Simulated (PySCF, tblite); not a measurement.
**C₇H₁₁BrO₂: geometry, infrared bands and NMR shifts**

What infrared bands and NMR shifts should C₇H₁₁BrO₂ (`CO[C@H]1[C@@H](C(=O)Br)C[C@@H]1C`) show?

Programs: tblite 0.8.0 and PySCF 2.14.0, with density-fitted response routines of our own. Each step states its level of theory. These are calculated values for one molecule in the gas phase, unless marked as measured. Atoms count from 0, in the outputs and in this text.

**1. Starting geometry**

21 atoms, charge 0, multiplicity 1; geometry from: force field or distance geometry start.

Bonds of the start (Å): C0–O1 1.43, O1–C2 1.42, C2–C3 1.56, C3–C4 1.57, C4–O5 1.22, C4–Br6 1.93, C3–C7 1.55, C7–C8 1.54, C8–C9 1.52, C8–C2 1.55, C0–H10 1.08, C0–H11 1.10, C0–H12 1.09, C2–H13 1.10, C3–H14 1.09, C7–H15 1.11, C7–H16 1.10, C8–H17 1.10, C9–H18 1.10, C9–H19 1.09, C9–H20 1.10.

**2. Relaxing the molecule with GFN2-xTB**

The job: settings as JSON, then the geometry in Å.

```
{"job": {"kind": "relax", "xc": "GFN2-xTB", "basis": "xTB"}, "charge": 0, "multiplicity": 1}
C      2.591900    -0.382800    -0.081600
O      1.334400    -0.991900    -0.391700
C      0.235000    -0.111400    -0.603300
C     -1.154000    -0.789100    -0.813700
C     -1.324700    -2.227600    -0.217700
O     -1.744400    -2.552700     0.878300
Br    -0.903100    -3.683600    -1.409800
C     -1.764900     0.377500     0.008200
C     -0.374400     0.599600     0.637100
C      0.006500     2.050300     0.859300
H      3.354800    -1.152800    -0.067200
H      2.534600     0.090400     0.905200
H      2.830800     0.362700    -0.834100
H      0.452700     0.577800    -1.438800
H     -1.485300    -0.760700    -1.851200
H     -2.568000     0.110700     0.720600
H     -2.127400     1.197700    -0.625500
H     -0.240500     0.016100     1.558400
H      1.056400     2.131600     1.172200
H     -0.109800     2.647900    -0.049500
H     -0.609200     2.507100     1.644400
```

On the command line:

```sh
$ OMP_NUM_THREADS=1 python probes_run.py task.json out
```

The driver reads the jobs from task.json and runs them one after another.

Log:

```text
step      E/eV     max force
  0    -892.14828    2.858
  1    -892.24784    3.545
  2    -892.34616    0.639
  3    -892.39392    0.769
  4    -892.43950    0.685
  5    -892.45882    0.362
  6    -892.47492    0.288
  7    -892.48680    0.313
  8    -892.49573    0.312
  9    -892.50131    0.204
 10    -892.50619    0.191
 11    -892.51068    0.195
 12    -892.51503    0.195
 13    -892.51880    0.193
 14    -892.52200    0.182
 15    -892.52475    0.167
 16    -892.52715    0.139
 17    -892.52944    0.119
 18    -892.53181    0.125
 19    -892.53400    0.136
 20    -892.53564    0.078
 21    -892.53678    0.072
 22    -892.53778    0.078
 23    -892.53892    0.116
 24    -892.54019    0.104
 25    -892.54151    0.090
 26    -892.54294    0.093
 27    -892.54464    0.119
 28    -892.54658    0.134
 29    -892.54846    0.107
 30    -892.54991    0.081
 31    -892.55097    0.063
 32    -892.55195    0.081
 33    -892.55300    0.073
 34    -892.55391    0.069
 35    -892.55450    0.056
 36    -892.55486    0.047
 37    -892.55515    0.039
 38    -892.55548    0.055
 39    -892.55589    0.055
 40    -892.55637    0.057
 41    -892.55689    0.055
 42    -892.55743    0.050
 43    -892.55796    0.053
 44    -892.55847    0.044
 45    -892.55896    0.044
 46    -892.55944    0.043
 47    -892.55992    0.047
 48    -892.56040    0.046
 49    -892.56090    0.057
 50    -892.56144    0.064
 51    -892.56201    0.053
 52    -892.56257    0.053
 53    -892.56304    0.047
 54    -892.56343    0.046
 55    -892.56380    0.045
 56    -892.56412    0.039
 57    -892.56437    0.038
 58    -892.56456    0.038
 59    -892.56479    0.037
 60    -892.56512    0.047
 61    -892.56552    0.050
 62    -892.56593    0.049
 63    -892.56631    0.051
 64    -892.56675    0.050
 65    -892.56737    0.071
 66    -892.56815    0.091
 67    -892.56886    0.069
 68    -892.56935    0.042
 69    -892.56968    0.039
 70    -892.56993    0.037
 71    -892.57010    0.058
 72    -892.57019    0.043
 73    -892.57029    0.026
 74    -892.57043    0.028
 75    -892.57058    0.040
 76    -892.57079    0.038
 77    -892.57096    0.025
 78    -892.57108    0.030
 79    -892.57117    0.028
 80    -892.57128    0.022
 81    -892.57139    0.024
 82    -892.57146    0.016
 83    -892.57150    0.016
 84    -892.57153    0.014
 85    -892.57155    0.010
```

Step by step: (not every step is listed)

| step | energy from step 0 (eV) | largest force (eV/Å) |
| --- | --- | --- |
| 0 | 0.0000 | 2.8576 |
| 1 | -0.0996 | 3.5447 |
| 2 | -0.1979 | 0.6388 |
| 3 | -0.2456 | 0.7689 |
| 4 | -0.2912 | 0.6852 |
| 5 | -0.3105 | 0.3619 |
| 6 | -0.3266 | 0.2884 |
| 7 | -0.3385 | 0.3131 |
| 8 | -0.3474 | 0.3116 |
| 15 | -0.3765 | 0.1669 |
| 22 | -0.3895 | 0.0777 |
| 29 | -0.4002 | 0.1068 |
| 36 | -0.4066 | 0.0474 |
| 43 | -0.4097 | 0.0528 |
| 50 | -0.4132 | 0.0644 |
| 57 | -0.4161 | 0.0381 |
| 64 | -0.4185 | 0.0500 |
| 71 | -0.4218 | 0.0577 |
| 78 | -0.4228 | 0.0302 |
| 80 | -0.4230 | 0.0222 |
| 81 | -0.4231 | 0.0236 |
| 82 | -0.4232 | 0.0164 |
| 83 | -0.4232 | 0.0162 |
| 84 | -0.4233 | 0.0141 |
| 85 | -0.4233 | 0.0100 |

Close pairs (by a distance rule), those that changed most:

| bond | before (Å) | after (Å) | change (Å) |
| --- | --- | --- | --- |
| C3–C4 | 1.566 | 1.484 | -0.082 |
| C4–O5 | 1.218 | 1.180 | -0.038 |
| C4–Br6 | 1.928 | 1.960 | +0.032 |
| O1–C2 | 1.424 | 1.398 | -0.027 |
| C0–O1 | 1.431 | 1.407 | -0.025 |
| C7–H15 | 1.106 | 1.088 | -0.019 |
| C3–C7 | 1.552 | 1.538 | -0.015 |
| C9–H18 | 1.099 | 1.088 | -0.011 |

The end geometry stands in the next job.

**3. Harmonic vibrations with GFN2-xTB**

The job: settings as JSON, then the geometry in Å.

```
{"job": {"kind": "ir", "xc": "GFN2-xTB", "basis": "xTB"}, "charge": 0, "multiplicity": 1}
C      2.487555    -0.592531    -0.026458
O      1.185089    -1.089746    -0.214319
C      0.238070    -0.104378    -0.507198
C     -1.168993    -0.697452    -0.799591
C     -1.230690    -2.115235    -0.364084
O     -1.639558    -2.582590     0.638893
Br    -0.484869    -3.303416    -1.732776
C     -1.775255     0.292473     0.208706
C     -0.362834     0.697561     0.673540
C     -0.062729     2.183260     0.717029
H      3.124880    -1.460269     0.127006
H      2.544231     0.063178     0.848856
H      2.826133    -0.039635    -0.910668
H      0.595027     0.544535    -1.320253
H     -1.490012    -0.612792    -1.837826
H     -2.408453    -0.164278     0.965768
H     -2.313073     1.103937    -0.276142
H     -0.102417     0.223582     1.621659
H      0.983058     2.360336     0.958088
H     -0.277193     2.644792    -0.244822
H     -0.676888     2.665612     1.474119
```

Log:

```text
mode    cm-1     km/mol
  1      33.9      0.07
  2      38.0      0.34
  3      85.8      2.91
  4      93.7      0.40
  5     160.9      0.91
  6     180.6      0.04
  7     194.1      0.50
  8     218.9      0.44
  9     256.5      2.66
 10     322.2      4.57
 11     337.6      0.04
 12     372.0     11.77
 13     434.9      7.67
 14     491.5      1.44
 15     591.1     11.29
 16     648.0     65.57
 17     761.7      6.31
 18     847.2     17.26
 19     876.2    104.70
 20     926.3      4.30
 21     954.4      0.60
 22     985.7     14.07
 23    1031.6     51.47
 24    1058.9     33.26
 25    1093.1     17.12
 26    1096.9      3.44
 27    1126.3     73.33
 28    1132.4      5.48
 29    1148.7     20.01
 30    1150.6     23.41
 31    1163.2      3.83
 32    1189.8     17.84
 33    1217.8     12.38
 34    1240.0      6.39
 35    1242.5      3.14
 36    1279.5     33.05
 37    1308.5     21.34
 38    1336.1     14.11
 39    1403.0      1.59
 40    1412.0      3.62
 41    1459.3      6.78
 42    1465.6      5.83
 43    1483.6      3.63
 44    1494.4      5.32
 45    1498.2      2.62
 46    1855.4    434.91
 47    2859.8     41.77
 48    2913.5     39.00
 49    2935.8     46.06
 50    2978.4     13.76
 51    2981.1     23.89
 52    3021.1     10.49
 53    3024.9     10.52
 54    3031.3     46.51
 55    3034.7     36.08
 56    3037.2      4.89
 57    3039.5     24.52
```

Which atoms move in the most intense modes:

| cm⁻¹ | km/mol | atoms |
| --- | --- | --- |
| 648 | 65.6 | C4 38 %, O5 17 %, C3 16 % |
| 876 | 104.7 | C4 35 %, C2 13 % |
| 1032 | 51.5 | C0 23 %, C2 21 %, O1 18 %, H10 17 % |
| 1126 | 73.3 | O1 29 %, C0 15 %, C2 12 %, C8 11 % |
| 1855 | 434.9 | C4 60 %, O5 39 % |
| 2860 | 41.8 | H13 93 % |
| 2936 | 46.1 | H11 75 %, H12 21 % |
| 3031 | 46.5 | H19 76 % |

**4. Shielding tensors: PBE0/pcSseg-1**

The job, as its differences from that of step 3:

```diff
@@ -1,2 +1,2 @@
-{"job": {"kind": "ir", "xc": "GFN2-xTB", "basis": "xTB"}, "charge": 0, "multiplicity": 1}
+{"job": {"kind": "nmr", "xc": "PBE0", "basis": "pcSseg-1"}, "charge": 0, "multiplicity": 1}
 C      2.487555    -0.592531    -0.026458
```

Method: GIAO PBE0/pcSseg-1 NMR shielding, non-relativistic, gas phase.

Log:

```text
coarse grid: 81144 points
cycle   1  E = -2996.6505645890  dE =  3.195e-01  |g| = 1.151e+00  |ddm| = 4.216e+00
cycle   2  E = -2996.0709992707  dE =  5.796e-01  |g| = 2.019e+00  |ddm| = 2.213e+00
cycle   3  E = -2996.7991933481  dE = -7.282e-01  |g| = 4.164e-01  |ddm| = 1.823e+00
cycle   4  E = -2996.8289149843  dE = -2.972e-02  |g| = 1.606e-01  |ddm| = 4.530e-01
cycle   5  E = -2996.8334228766  dE = -4.508e-03  |g| = 3.844e-02  |ddm| = 1.496e-01
cycle   6  E = -2996.8336244587  dE = -2.016e-04  |g| = 1.197e-02  |ddm| = 3.643e-02
cycle   7  E = -2996.8336559163  dE = -3.146e-05  |g| = 2.398e-03  |ddm| = 1.295e-02
cycle   8  E = -2996.8336571096  dE = -1.193e-06  |g| = 7.845e-04  |ddm| = 3.093e-03
final grid: 173040 points
cycle   9  E = -2996.8336684271  dE =  2.647e-08  |g| = 1.158e-03  |ddm| = 2.946e-03
cycle  10  E = -2996.8336679617  dE =  4.654e-07  |g| = 1.924e-03  |ddm| = 2.321e-03
cycle  11  E = -2996.8336686989  dE = -7.372e-07  |g| = 2.931e-04  |ddm| = 1.436e-03
cycle  12  E = -2996.8336687155  dE = -1.659e-08  |g| = 3.296e-05  |ddm| = 2.408e-04
cycle  13  E = -2996.8336687157  dE = -2.283e-10  |g| = 9.326e-06  |ddm| = 3.998e-05
converged SCF energy = -2996.8336687157

GIAO shielding tensors (ppm)
atom      isotropic    diamagn.    paramagn.     s11        s22        s33       span
  0 C      128.583     244.527    -115.943     94.441    108.107    183.203     88.762
  1 O      279.197     396.844    -117.647    239.990    280.753    316.849     76.859
  2 C      100.568     245.852    -145.284     77.823     90.272    133.609     55.787
  3 C      131.442     257.114    -125.672    114.901    117.118    162.307     47.405
  4 C       -6.761     247.923    -254.685   -105.292     36.345     48.663    153.956
  5 O     -278.628     397.546    -676.174   -684.045   -381.834    229.994    914.040
  6 Br    1502.411    3123.406   -1620.995    583.184   1134.627   2789.422   2206.238
  7 C      160.977     251.107     -90.130    143.223    158.853    180.855     37.632
  8 C      148.349     250.332    -101.983    135.587    140.686    168.774     33.187
  9 C      163.405     246.147     -82.742    149.732    154.364    186.119     36.388
 10 H       27.795      28.190      -0.395     23.349     25.580     34.457     11.107
 11 H       28.224      30.384      -2.160     23.835     26.455     34.382     10.547
 12 H       28.592      29.230      -0.637     25.033     25.965     34.780      9.747
 13 H       28.108      33.556      -5.448     26.153     28.306     29.866      3.713
 14 H       27.872      31.710      -3.838     23.115     28.617     31.885      8.769
 15 H       29.023      31.141      -2.118     25.276     27.494     34.298      9.022
 16 H       30.621      31.850      -1.228     27.073     28.859     35.933      8.860
 17 H       29.372      32.987      -3.616     26.756     29.418     31.941      5.184
 18 H       30.412      29.947       0.465     25.690     28.686     36.860     11.170
 19 H       30.810      30.661       0.150     27.172     29.615     35.644      8.473
 20 H       30.420      28.652       1.768     25.912     27.588     37.759     11.847
```

Run time: 65 s. Hardware: 1 thread of Arm Neoverse V1, shared host; peak memory 1.1 GiB.

Shifts follow as δ = σ(reference) − σ, with reference shieldings (ppm) from runs at the same level and on the same kind of geometry: ¹H TMS 31.72, ¹³C TMS 186.9, ¹⁷O H2O 336.1, ⁷⁹Br HBr 2622. The references are single molecules in the gas phase, so shifts against H2O, NH3, PH3, H3PO4 or CFCl3 are not on the usual liquid scales and can be off by tens of ppm. Atoms listed in one row are averaged.

| atoms | environment | σ (ppm) | δ (ppm) | δ scaled to CDCl3 |
| --- | --- | --- | --- | --- |
| C4 | carbonyl carbon | -6.8 | 193.7 | 172.3 |
| C2 | sp3 CH bonded to O | 100.6 | 86.4 | 82.4 |
| C0 | methyl carbon bonded to O | 128.6 | 58.3 | 55.0 |
| C3 | sp3 CH α to a carbonyl | 131.4 | 55.5 | 52.2 |
| C8 | sp3 CH in a ring | 148.3 | 38.6 | 35.7 |
| C7 | sp3 CH2 in a ring | 161.0 | 25.9 | 23.4 |
| C9 | methyl carbon | 163.4 | 23.5 | 21.0 |
| H14 | hydrogen on an sp3 CH α to a carbonyl | 27.87 | 3.84 | 3.73 |
| H13 | hydrogen on an sp3 CH bonded to O | 28.11 | 3.61 | 3.51 |
| H10, H11, H12 | hydrogen on a methyl carbon bonded to O | 28.20 | 3.51 | 3.42 |
| H15 | hydrogen on an sp3 CH2 in a ring | 29.02 | 2.69 | 2.65 |
| H17 | hydrogen on an sp3 CH in a ring | 29.37 | 2.35 | 2.32 |
| H18, H19, H20 | hydrogen on a methyl carbon | 30.55 | 1.17 | 1.21 |
| H16 | hydrogen on an sp3 CH2 in a ring | 30.62 | 1.10 | 1.14 |
| O5 | carbonyl oxygen | -278.6 | 614.7 | – |
| O1 | ether oxygen | 279.2 | 56.9 | – |
| Br6 | bromine bonded to C | 1502 | 1120 | – |

The scaled column applies a straight-line fit of computed shieldings to shifts measured in CDCl3, with any fitted terms for Cl, Br or S neighbours (root-mean-square error 0.16 ppm for H, 1.9 ppm for C).

Charges from the same density, by scheme (e):

| atoms | Mulliken | IAO | Hirshfeld | ESP fit |
| --- | --- | --- | --- | --- |
| C0 | -0.02 | -0.20 | -0.04 | -0.29 |
| O1 | -0.51 | -0.38 | -0.13 | -0.14 |
| C2 | 0.18 | 0.10 | 0.05 | -0.35 |
| C3 | -0.33 | -0.18 | -0.04 | 0.35 |
| C4 | 0.36 | 0.35 | 0.18 | 0.16 |
| O5 | -0.28 | -0.33 | -0.18 | -0.27 |
| Br6 | -0.16 | -0.10 | -0.08 | -0.13 |
| C7 | -0.04 | -0.27 | -0.07 | -0.34 |
| C8 | -0.33 | -0.13 | -0.03 | 0.37 |
| C9 | -0.18 | -0.42 | -0.12 | -0.63 |

Mayer bond orders: C0–O1 0.93, O1–C2 0.93, C2–C3 0.97, C3–C4 0.87, C4–O5 2.09, C4–Br6 0.94, C3–C7 1.02, C7–C8 1.01, C8–C9 1.03, C8–C2 0.95.

Ring of atoms C2, C3, C7, C8: NICS(0) -2.4, NICS(1) -1.6, NICS(1)zz 3.3 ppm (means of both faces).

The two faces differ (NICS(1)zz 5.8 and 0.8 ppm).

**5. Summary of results**

| quantity | value |
| --- | --- |
| strongest single infrared mode (GFN2-xTB) | 1855 cm⁻¹, 435 km/mol |
| zero-point energy (GFN2-xTB) | 105.2 kcal/mol |
| ¹³C shifts against TMS (PBE0/pcSseg-1) | 193.7, 86.4, 58.3, 55.5, 38.6, 25.9, 23.5 ppm |
| ¹H shifts against TMS (PBE0/pcSseg-1, means over atoms taken as alike) | 3.84, 3.61, 3.51, 2.69, 2.35, 1.17, 1.10 ppm |
| ¹⁷O shifts against H2O (PBE0/pcSseg-1) | 614.7, 56.9 ppm |
| ⁷⁹Br shifts against HBr (PBE0/pcSseg-1) | 1120 ppm |

What this shows: Over 85 steps the energy fell by 0.423 eV; of the close pairs, C3–C4 changed most, 1.566 to 1.484 Å. No mode is imaginary among the 57: a minimum at this level. The strongest single mode, at 1855 cm⁻¹, moves mainly C4 and O5. GFN2-xTB is a fitted tight-binding method: band positions and strengths are rough. Its intensities can rank the bands wrongly. C4 stands next to heavy halogen, whose spin-orbit shielding this run leaves out, so the computed shift lies too far downfield, most of all for carbon beside Br or I. At PBE0/pcSseg-1: Shielding is most anisotropic at Br6 (span 2206 ppm, paramagnetic term -1621 ppm). Spin-orbit coupling is left out, which matters for shieldings and couplings at and beside the heavy atoms.
